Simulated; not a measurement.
# BSiH4 (SMILES B[SiH2]): UCAM-B3LYP/STO-3G

What is the electronic atomisation energy of BSiH4 at UCAM-B3LYP/STO-3G? 

The calculation is run with an electronic-structure code.

43 further runs of the same task are left out: 43 set aside as unsound or not needed.

## (1) The system as given

BSiH4: 6 atoms, total charge 0, spin state doublet. SMILES: `B[SiH2]`. The shape is that of a GFN2-xTB optimisation.

Bond lengths: B1–Si2 1.878 Å, B1–H3 1.178 Å, B1–H4 1.178 Å, Si2–H5 1.473 Å, Si2–H6 1.473 Å. Angles: B1–Si2–H5 129.0°, B1–Si2–H6 128.8°, Si2–B1–H3 121.2°, Si2–B1–H4 121.3°, H5–Si2–H6 102.3°, H3–B1–H4 117.5°.

## (2) The energy at UCAM-B3LYP/STO-3G

File run.yaml:

```yaml
crystal:
  periodic: [false, false, false]
  atoms:
    - {symbol: B, position_ang: [-0.003690, -1.037180, 0.114670]}
    - {symbol: Si, position_ang: [0.004430, 0.829590, -0.091960]}
    - {symbol: H, position_ang: [-0.730970, -1.564260, 0.876300]}
    - {symbol: H, position_ang: [0.717450, -1.725110, -0.512520]}
    - {symbol: H, position_ang: [0.828120, 1.658960, -0.988060]}
    - {symbol: H, position_ang: [-0.815330, 1.838000, 0.601560]}
basis:
  gaussian: {orbitals: STO-3G}
magnetization: {spin_polarized: true, initial_magnetization: 1}
hamiltonian: {xc: {name: CAM-B3LYP}}
accuracy: high
```

Command:

```sh
dft run run.yaml --threads 1 --pin off --max-ram 2610MiB --events-out events.jsonl --progress --plain --runs-dir runs
```

Standard output:

```text
Warning: RAYON_NUM_THREADS=1 ignored (pool sized by the plan → 1); use --threads N
Functional definition: CAM-B3LYP
  name "CAM-B3LYP"
  parameter alpha = 0.19
  parameter beta = 0.46
  parameter omega = 0.33/bohr
  parameter ac = 0.81
  exchange = (1 - alpha - beta)*b88_x + beta*b88_x_sr(omega) + alpha*exact_x + beta*exact_x_lr(omega)
  correlation = (1 - ac)*vwn5_c + ac*lyp_c
310 factors; integrals over basis functions are off by at most 2.6e-8 eV
158 factors; integrals over basis functions are off by at most 8.3e-10 eV
mean field evaluation 1: about -8514.5780 eV, gradient 9.4e0 eV
mean field evaluation 2: about -8515.2524 eV, gradient 5.0e0 eV
mean field evaluation 4: about -8515.4304 eV, gradient 4.4e-1 eV
mean field evaluation 8: about -8515.3756 eV, gradient 5.9e-3 eV
mean field evaluation 16: about -8515.3756 eV, gradient 4.1e-7 eV
mean field -8515.37558494 eV, -312.9342808175 hartree, gradient 2.4e-8 eV, S^2 0.751766; 0 other end points of the search recorded, 0 dependent functions left out
reference -8515.37559836 eV, -312.9342813108 hartree; 12, 11 occupied and 6, 7 virtual orbitals, 310 factors
Total energy: -8515.37559836 eV, -312.9342813108 hartree
```

It took 3.9 s on 1 thread of Intel Xeon Platinum 8259CL at 2.50GHz (Skylake/Cascade Lake), shared host; peak memory 0.15 GiB.

## (3) The B atom at the same level

File in.yaml:

```yaml
crystal:
  periodic: [false, false, false]
  atoms:
    - {symbol: B, position_ang: [0.000000, 0.000000, 0.000000]}
basis:
  gaussian: {orbitals: STO-3G}
magnetization: {spin_polarized: true, initial_magnetization: 1}
accuracy: high
hamiltonian: {xc: {name: CAM-B3LYP}}
```

Run the same way, it converges to -24.25659 Eh (log not shown).

## (4) The H atom

File job.yaml:

```yaml
basis:
  gaussian:
    orbitals: STO-3G
crystal:
  periodic: [false, false, false]
  atoms:
    - {symbol: H, position_ang: [0.000000, 0.000000, 0.000000]}
accuracy: high
magnetization:
  spin_polarized: true
  initial_magnetization: 1
hamiltonian:
  xc: {name: CAM-B3LYP}
```

Run the same way, it converges to -0.46260 Eh (log not shown).

## (5) The Si atom

File in.yaml:

```yaml
crystal:
  periodic: [false, false, false]
  atoms:
    - symbol: Si
      position_ang: [0.000000, 0.000000, 0.000000]
basis:
  gaussian: {orbitals: STO-3G}
accuracy: high
hamiltonian: {xc: {name: CAM-B3LYP}}
magnetization: {spin_polarized: true, initial_magnetization: 2}
```

Run the same way, it converges to -285.92344 Eh (log not shown).

## (6) Outcome

Level: UCAM-B3LYP/STO-3G.

| quantity | value |
| --- | --- |
| molecule: total energy | -312.93428 Eh |
| molecule: ⟨S²⟩ | 0.752 |
| B atom: total energy | -24.25659 Eh |
| B atom: ⟨S²⟩ | 0.750 |
| H atom: total energy | -0.46260 Eh |
| H atom: ⟨S²⟩ | 0.750 |
| Si atom: total energy | -285.92344 Eh |
| Si atom: ⟨S²⟩ | 2.000 |
| electronic atomisation energy | 24.595 eV |

What this shows: Taking the molecule apart into free atoms costs 24.60 eV (567 kcal/mol), before zero-point energy and without spin-orbit coupling. In a minimal basis such a difference can be off by several eV, whatever the method.
